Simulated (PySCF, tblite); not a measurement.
# C7H15BN2: geometry, infrared bands and NMR shifts

Wanted: the infrared bands and NMR shifts of C7H15BN2 (`C1CCC(B2NCCN2)C1`), by calculation.

Programs: tblite 0.8.0 and PySCF 2.14.0, with density-fitted response routines of our own. Each step states its level of theory. These are calculated values for one molecule in the gas phase, unless marked as measured. Atoms are numbered from 0 throughout.

## (1) Starting geometry

25 atoms, charge 0, multiplicity 1; geometry from: force field or distance geometry start.

Bonds of the start (Å): C0–C1 1.53, C1–C2 1.51, C2–C3 1.53, C3–B4 1.61, B4–N5 1.50, N5–C6 1.46, C6–C7 1.53, C7–N8 1.46, C3–C9 1.53, C9–C0 1.53, N8–B4 1.51, C0–H10 1.11, C0–H11 1.10, C1–H12 1.13, C1–H13 1.11, C2–H14 1.11, C2–H15 1.12, C3–H16 1.10, N5–H17 1.05, C6–H18 1.12, C6–H19 1.11, C7–H20 1.12, C7–H21 1.12, N8–H22 1.06, C9–H23 1.12, C9–H24 1.11.

## (2) Optimising the geometry with GFN2-xTB

What the job is given:

```
{"job": {"kind": "relax", "xc": "GFN2-xTB", "basis": "xTB"}, "charge": 0, "multiplicity": 1}
C      2.861700    -0.659000    -0.365600
C      2.815700     0.551400     0.569700
C      1.367500     0.949100     0.731100
C      0.644300     0.334900    -0.471600
B     -0.921400     0.092500    -0.198400
N     -1.451400    -0.721300     0.948500
C     -2.871800    -0.404900     0.902800
C     -3.197700     0.231600    -0.452400
N     -1.975100     0.771400    -1.034800
C      1.403400    -0.961800    -0.734500
H      3.322100    -1.537100     0.124200
H      3.429500    -0.405600    -1.277600
H      3.251000     0.287900     1.579000
H      3.408100     1.386100     0.139400
H      0.963400     0.553400     1.689200
H      1.241400     2.060000     0.742100
H      0.759800     1.005800    -1.337600
H     -1.319100    -1.731100     0.691400
H     -3.104100     0.320300     1.723500
H     -3.481600    -1.319300     1.081300
H     -3.983500     1.023300    -0.340000
H     -3.604600    -0.551300    -1.139000
H     -1.921500     1.801500    -0.792400
H      1.031400    -1.797600    -0.096400
H      1.321900    -1.255900    -1.802800
```

Started as:

```bash
OMP_NUM_THREADS=1 python probes_run.py task.json out
```

One launch serves the whole session: the jobs run in the order shown.

The program printed:

```text
step      E/eV     max force
  0    -808.98721    2.952
  1    -809.36683    2.043
  2    -809.56648    0.978
  3    -809.66481    0.787
  4    -809.72799    0.821
  5    -809.79723    0.877
  6    -809.89254    1.023
  7    -809.96138    0.662
  8    -810.00603    0.339
  9    -810.02316    0.345
 10    -810.04632    0.371
 11    -810.06372    0.812
 12    -810.09567    0.546
 13    -810.11822    0.283
 14    -810.13310    0.263
 15    -810.14195    0.282
 16    -810.15317    0.293
 17    -810.16577    0.275
 18    -810.18047    0.324
 19    -810.20041    0.312
 20    -810.21213    0.281
 21    -810.22518    0.198
 22    -810.23727    0.239
 23    -810.25084    0.253
 24    -810.26052    0.206
 25    -810.26867    0.359
 26    -810.27699    0.257
 27    -810.28584    0.226
 28    -810.29040    0.153
 29    -810.29452    0.167
 30    -810.29807    0.151
 31    -810.30168    0.139
 32    -810.30459    0.117
 33    -810.30684    0.108
 34    -810.30864    0.090
 35    -810.30958    0.158
 36    -810.31101    0.072
 37    -810.31181    0.054
 38    -810.31264    0.058
 39    -810.31329    0.063
 40    -810.31404    0.052
 41    -810.31458    0.058
 42    -810.31507    0.053
 43    -810.31549    0.052
 44    -810.31581    0.033
 45    -810.31602    0.039
 46    -810.31623    0.041
 47    -810.31653    0.041
 48    -810.31693    0.049
 49    -810.31735    0.047
 50    -810.31770    0.052
 51    -810.31804    0.047
 52    -810.31839    0.046
 53    -810.31875    0.037
 54    -810.31904    0.034
 55    -810.31927    0.032
 56    -810.31950    0.032
 57    -810.31973    0.032
 58    -810.31990    0.026
 59    -810.32001    0.022
 60    -810.32011    0.023
 61    -810.32022    0.019
 62    -810.32031    0.021
 63    -810.32039    0.021
 64    -810.32046    0.017
 65    -810.32055    0.021
 66    -810.32068    0.023
 67    -810.32083    0.034
 68    -810.32099    0.035
 69    -810.32113    0.026
 70    -810.32126    0.022
 71    -810.32137    0.022
 72    -810.32151    0.025
 73    -810.32167    0.030
 74    -810.32185    0.033
 75    -810.32202    0.024
 76    -810.32214    0.021
 77    -810.32224    0.018
 78    -810.32232    0.021
 79    -810.32240    0.018
 80    -810.32247    0.020
 81    -810.32254    0.022
 82    -810.32259    0.021
 83    -810.32262    0.016
 84    -810.32264    0.012
 85    -810.32267    0.010
 86    -810.32271    0.013
 87    -810.32273    0.009
```

Hardware: 1 thread of Arm Neoverse N1, shared host.

Step by step: (not every step is listed)

```
step  energy from step 0 (eV)  largest force (eV/Å)
   0                   0.0000                2.9518
   1                  -0.3796                2.0431
   2                  -0.5793                0.9785
   3                  -0.6776                0.7874
   4                  -0.7408                0.8213
   5                  -0.8100                0.8774
   6                  -0.9053                1.0233
   7                  -0.9742                0.6615
   8                  -1.0188                0.3392
  15                  -1.1547                0.2822
  22                  -1.2501                0.2389
  29                  -1.3073                0.1670
  36                  -1.3238                0.0723
  43                  -1.3283                0.0522
  50                  -1.3305                0.0517
  57                  -1.3325                0.0315
  64                  -1.3333                0.0175
  71                  -1.3342                0.0223
  78                  -1.3351                0.0205
  82                  -1.3354                0.0205
  83                  -1.3354                0.0159
  84                  -1.3354                0.0117
  85                  -1.3355                0.0105
  86                  -1.3355                0.0127
  87                  -1.3355                0.0087
```

Distances of close pairs at the start and the end, largest changes first:

```
  bond  before (Å)  after (Å)  change (Å)
 B4–N8       1.507      1.405      -0.102
 B4–N5       1.503      1.405      -0.098
N8–H22       1.060      1.003      -0.056
N5–H17       1.050      1.004      -0.047
C1–H12       1.130      1.090      -0.040
C2–H15       1.118      1.089      -0.029
C9–H23       1.115      1.091      -0.024
 C1–C2       1.510      1.534      +0.024
```

The final coordinates are the input of the step that follows.

## (3) Vibrational analysis with GFN2-xTB

What the job is given:

```
{"job": {"kind": "ir", "xc": "GFN2-xTB", "basis": "xTB"}, "charge": 0, "multiplicity": 1}
C      2.877812    -0.626437    -0.435617
C      2.877898     0.581508     0.519509
C      1.401754     0.888831     0.804265
C      0.641937     0.312778    -0.398883
B     -0.920469     0.144832    -0.159706
N     -1.539844    -0.673884     0.799478
C     -2.984170    -0.591413     0.751237
C     -3.267419     0.422129    -0.378197
N     -1.952673     0.794420    -0.856948
C      1.403728    -0.997563    -0.635532
H      3.449628    -1.462592    -0.033737
H      3.326268    -0.350352    -1.390572
H      3.423110     0.369821     1.439245
H      3.356424     1.438117     0.043650
H      1.080237     0.379070     1.713890
H      1.220693     1.955115     0.934308
H      0.833218     0.966813    -1.256859
H     -1.137655    -1.289418     1.482428
H     -3.394929    -0.246489     1.709325
H     -3.429909    -1.569944     0.528271
H     -3.814362     1.296468    -0.001594
H     -3.867153    -0.030545    -1.178662
H     -1.907837     1.463518    -1.603409
H      1.098380    -1.736173     0.107177
H      1.214400    -1.414464    -1.624012
```

The program printed:

```text
mode    cm-1     km/mol
  1      17.0      0.04
  2      24.4      0.03
  3      87.0      0.64
  4      91.0      0.14
  5      99.1      0.02
  6     218.2      0.62
  7     230.3      9.97
  8     306.2      0.08
  9     394.0      0.04
 10     477.6     36.36
 11     483.3    148.32
 12     540.3     11.41
 13     623.7      3.41
 14     677.5      0.94
 15     680.4      4.64
 16     799.4      4.29
 17     839.9      1.32
 18     855.4      2.89
 19     863.8      0.80
 20     950.0      0.74
 21     963.0      4.02
 22     975.7      0.58
 23     995.7      1.20
 24    1009.2      2.22
 25    1011.3      0.37
 26    1057.1     19.24
 27    1087.5      0.02
 28    1110.7     14.33
 29    1113.1      2.96
 30    1119.7      1.23
 31    1150.0      1.18
 32    1172.5      1.26
 33    1173.8      5.86
 34    1187.4      0.43
 35    1205.4      0.10
 36    1207.4      2.74
 37    1220.0      9.65
 38    1220.4     27.12
 39    1262.8     14.92
 40    1270.3      1.17
 41    1282.6     46.26
 42    1297.5     81.91
 43    1309.0      6.70
 44    1314.9      0.30
 45    1327.8      0.27
 46    1337.5     17.37
 47    1404.8    196.22
 48    1441.1    187.01
 49    1485.7      0.01
 50    1491.3      5.56
 51    1497.8      0.32
 52    1499.5      0.03
 53    1508.8      0.82
 54    1516.5      0.05
 55    2846.6      0.47
 56    2866.1    142.02
 57    2893.3     48.44
 58    2904.9    143.41
 59    2926.7     47.02
 60    2965.7      0.76
 61    2974.3     19.15
 62    2979.6      0.72
 63    2993.5      1.14
 64    2995.7    172.06
 65    3000.6     88.52
 66    3004.4    139.42
 67    3006.9     34.13
 68    3520.5      0.85
 69    3524.3      2.74
```

The strongest bands and the atoms that carry them (share of the mass-weighted mode):

```
cm⁻¹  km/mol                                   atoms
 483   148.3                      H17 36 %, H22 36 %
1405   196.2               B4 31 %, N5 16 %, N8 14 %
1441   187.0               B4 31 %, N8 17 %, N5 16 %
2866   142.0  H20 26 %, H21 24 %, H19 21 %, H18 19 %
2905   143.4  H21 27 %, H20 27 %, H18 22 %, H19 20 %
2996   172.1  H11 26 %, H13 22 %, H23 16 %, H14 14 %
3001    88.5  H24 31 %, H15 22 %, H10 20 %, H12 19 %
3004   139.4                      H15 38 %, H24 28 %
```

## (4) Nuclear shieldings: PBE0/pcSseg-1

Settings changed since step 3:

```diff
@@ -1,2 +1,2 @@
-{"job": {"kind": "ir", "xc": "GFN2-xTB", "basis": "xTB"}, "charge": 0, "multiplicity": 1}
+{"job": {"kind": "nmr", "xc": "PBE0", "basis": "pcSseg-1"}, "charge": 0, "multiplicity": 1}
 C      2.877812    -0.626437    -0.435617
```

With the program's defaults for keys left out, this is: GIAO PBE0/pcSseg-1 NMR shielding, non-relativistic, gas phase.

The program printed:

```text
coarse grid: 20112 points
cycle   1  E = -409.5267994488  dE =  1.401e+00  |g| = 5.670e-01  |ddm| = 4.403e+00
cycle   2  E = -409.4994422508  dE =  2.736e-02  |g| = 6.834e-01  |ddm| = 1.152e+00
cycle   3  E = -409.6103894608  dE = -1.109e-01  |g| = 5.243e-02  |ddm| = 6.605e-01
cycle   4  E = -409.6108828460  dE = -4.934e-04  |g| = 1.913e-02  |ddm| = 5.489e-02
cycle   5  E = -409.6109571755  dE = -7.433e-05  |g| = 6.966e-03  |ddm| = 1.895e-02
cycle   6  E = -409.6109668494  dE = -9.674e-06  |g| = 1.637e-03  |ddm| = 6.126e-03
final grid: 192232 points
cycle   7  E = -409.6662689649  dE = -6.437e-05  |g| = 1.112e-02  |ddm| = 3.844e-02
cycle   8  E = -409.6662536821  dE =  1.528e-05  |g| = 1.385e-02  |ddm| = 2.132e-02
cycle   9  E = -409.6663001155  dE = -4.643e-05  |g| = 6.583e-04  |ddm| = 1.172e-02
cycle  10  E = -409.6663001955  dE = -8.003e-08  |g| = 2.864e-04  |ddm| = 7.255e-04
cycle  11  E = -409.6663002122  dE = -1.666e-08  |g| = 7.358e-05  |ddm| = 2.315e-04
cycle  12  E = -409.6663002131  dE = -9.508e-10  |g| = 3.070e-05  |ddm| = 7.562e-05
converged SCF energy = -409.6663002131

GIAO shielding tensors (ppm)
atom      isotropic    diamagn.    paramagn.     s11        s22        s33       span
  0 C      158.709     249.544     -90.835    128.588    170.319    177.220     48.633
  1 C      159.175     249.310     -90.135    128.738    171.396    177.390     48.652
  2 C      150.919     247.961     -97.042    122.687    157.816    172.254     49.567
  3 C      156.930     251.311     -94.380    135.868    166.038    168.885     33.017
  4 B       70.708     192.486    -121.777     41.390     71.725     99.010     57.621
  5 N      195.886     324.324    -128.437    144.017    187.806    255.836    111.820
  6 C      138.744     241.462    -102.719    113.974    133.598    168.660     54.686
  7 C      138.889     243.158    -104.268    114.039    134.331    168.298     54.258
  8 N      188.330     323.190    -134.860    138.576    173.953    252.461    113.886
  9 C      150.777     247.768     -96.991    123.170    157.947    171.214     48.045
 10 H       29.955      29.547       0.409     24.952     27.641     37.273     12.321
 11 H       30.163      30.207      -0.044     24.765     28.096     37.628     12.863
 12 H       29.970      29.558       0.413     24.925     27.700     37.286     12.360
 13 H       30.135      30.052       0.083     24.706     28.083     37.615     12.908
 14 H       30.515      33.482      -2.967     24.573     30.857     36.114     11.541
 15 H       29.940      32.170      -2.231     24.653     28.764     36.402     11.750
 16 H       30.904      35.538      -4.634     26.986     29.296     36.429      9.443
 17 H       29.910      35.498      -5.588     21.638     30.789     37.303     15.665
 18 H       28.017      26.975       1.042     23.294     26.076     34.681     11.387
 19 H       28.007      26.971       1.036     23.232     26.085     34.703     11.471
 20 H       28.022      26.826       1.196     23.403     25.973     34.689     11.286
 21 H       28.021      26.748       1.272     23.428     25.959     34.676     11.248
 22 H       29.532      34.205      -4.673     21.981     28.715     37.900     15.919
 23 H       30.570      33.625      -3.055     24.636     30.881     36.194     11.559
 24 H       29.947      32.158      -2.211     24.712     28.641     36.488     11.777
```

Wall time 1.8 min (1 thread of Arm Neoverse N1, shared host); peak memory 1.1 GiB.

The references, computed at this level on geometries of the same kind, shield at (ppm): 1H TMS 31.72, 13C TMS 186.9, 15N NH3 267.7, 11B BF3·OEt2 100.1. Their shielding less the atom's gives the shift. The references are single molecules in the gas phase, so shifts against H2O, NH3, PH3, H3PO4 or CFCl3 are not on the usual liquid scales and can be off by tens of ppm. Atoms listed in one row are averaged.

```
             atoms                                                  environment  σ (ppm)  δ (ppm)  δ scaled to CDCl3
            C6, C7                                          sp3 CH2 bonded to N    138.8     48.1               45.0
            C2, C9                                            sp3 CH2 in a ring    150.8     36.1               33.3
                C3                                           sp3 CH bonded to B    156.9     30.0               27.4
            C0, C1                                            sp3 CH2 in a ring    158.9     28.0               25.4
H18, H19, H20, H21                           hydrogen on an sp3 CH2 bonded to N    28.02     3.70               3.59
          H17, H22  hydrogen on a nitrogen bonded to C, B, in a 5-membered ring    29.72     2.00                  –
          H15, H24                             hydrogen on an sp3 CH2 in a ring    29.94     1.77               1.78
          H10, H12                             hydrogen on an sp3 CH2 in a ring    29.96     1.75               1.76
          H11, H13                             hydrogen on an sp3 CH2 in a ring    30.15     1.57               1.58
          H14, H23                             hydrogen on an sp3 CH2 in a ring    30.54     1.17               1.21
               H16                            hydrogen on an sp3 CH bonded to B    30.90     0.81               0.87
                B4                 boron bonded to C, 2 N, in a 5-membered ring     70.7     29.4                  –
            N5, N8             nitrogen bonded to C, B, H, in a 5-membered ring    192.1     75.6                  –
```

The scaled column applies a straight-line fit of computed shieldings to shifts measured in CDCl3 (root-mean-square error 0.16 ppm for H, 1.9 ppm for C).

The run also stored atomic charges by several schemes (e):

```
 atoms  Mulliken    IAO  Hirshfeld  ESP fit
C0, C1     -0.21  -0.27      -0.07    -0.07
C2, C9     -0.19  -0.25      -0.07    -0.07
    C3     -0.50  -0.24      -0.10     0.48
    B4      0.71   0.26       0.16    -0.29
N5, N8     -0.56  -0.43      -0.20    -0.31
C6, C7     -0.03  -0.15      -0.02     0.09
```

Mayer bond orders: C0–C1 1.03, C1–C2 1.04, C2–C3 1.02, C3–B4 0.88, B4–N5 1.13, N5–C6 0.98, C6–C7 1.06, C7–N8 0.97, C3–C9 1.02, C9–C0 1.04, N8–B4 1.16.

Ring of atoms C0, C1, C2, C3, C9: NICS(0) -5.6, NICS(1) -4.2, NICS(1)zz -4.6 ppm (means of both faces).

Ring of atoms B4, N5, C6, C7, N8: NICS(0) -5.1, NICS(1) -1.4, NICS(1)zz -1.8 ppm (means of both faces).

## (5) Outcome

| quantity | value |
| --- | --- |
| strongest single infrared mode (GFN2-xTB) | 1405 cm⁻¹, 196 km/mol |
| zero-point energy (GFN2-xTB) | 138.5 kcal/mol |
| 13C shifts against TMS (PBE0/pcSseg-1, means over atoms taken as alike) | 48.1, 36.1, 30.0, 28.0 ppm |
| 1H shifts against TMS (PBE0/pcSseg-1, means over atoms taken as alike) | 3.70, 2.00, 1.77, 1.75, 1.57, 1.17, 0.81 ppm |
| 11B shifts against BF3·OEt2 (PBE0/pcSseg-1) | 29.4 ppm |
| 15N shifts against NH3 (PBE0/pcSseg-1, means over atoms taken as alike) | 75.6 ppm |

**Reading.** Over 87 steps the energy fell by 1.336 eV; of the close pairs, B4–N8 changed most, 1.507 to 1.405 Å. All 69 modes are real, so the xTB geometry is a minimum. The strongest single mode, at 1405 cm⁻¹, has its largest shares on B4, N5 and N8 (the list is cut at 3 atoms). GFN2-xTB is a fitted tight-binding method: band positions and strengths are rough. Its intensities can rank the bands wrongly. C6, C7 (mean) (sp3 CH2 bonded to N) lies farthest downfield among carbon, at 48.1 ppm; pulled downfield by the heteroatom. H18, H19, H20, H21 (mean) (hydrogen on an sp3 CH2 bonded to N) lies farthest downfield among hydrogen, at 3.70 ppm; its carbon carries N, which withdraws density. At PBE0/pcSseg-1: Shielding is most anisotropic at N5, N8 (span 113 ppm, paramagnetic term -132 ppm).
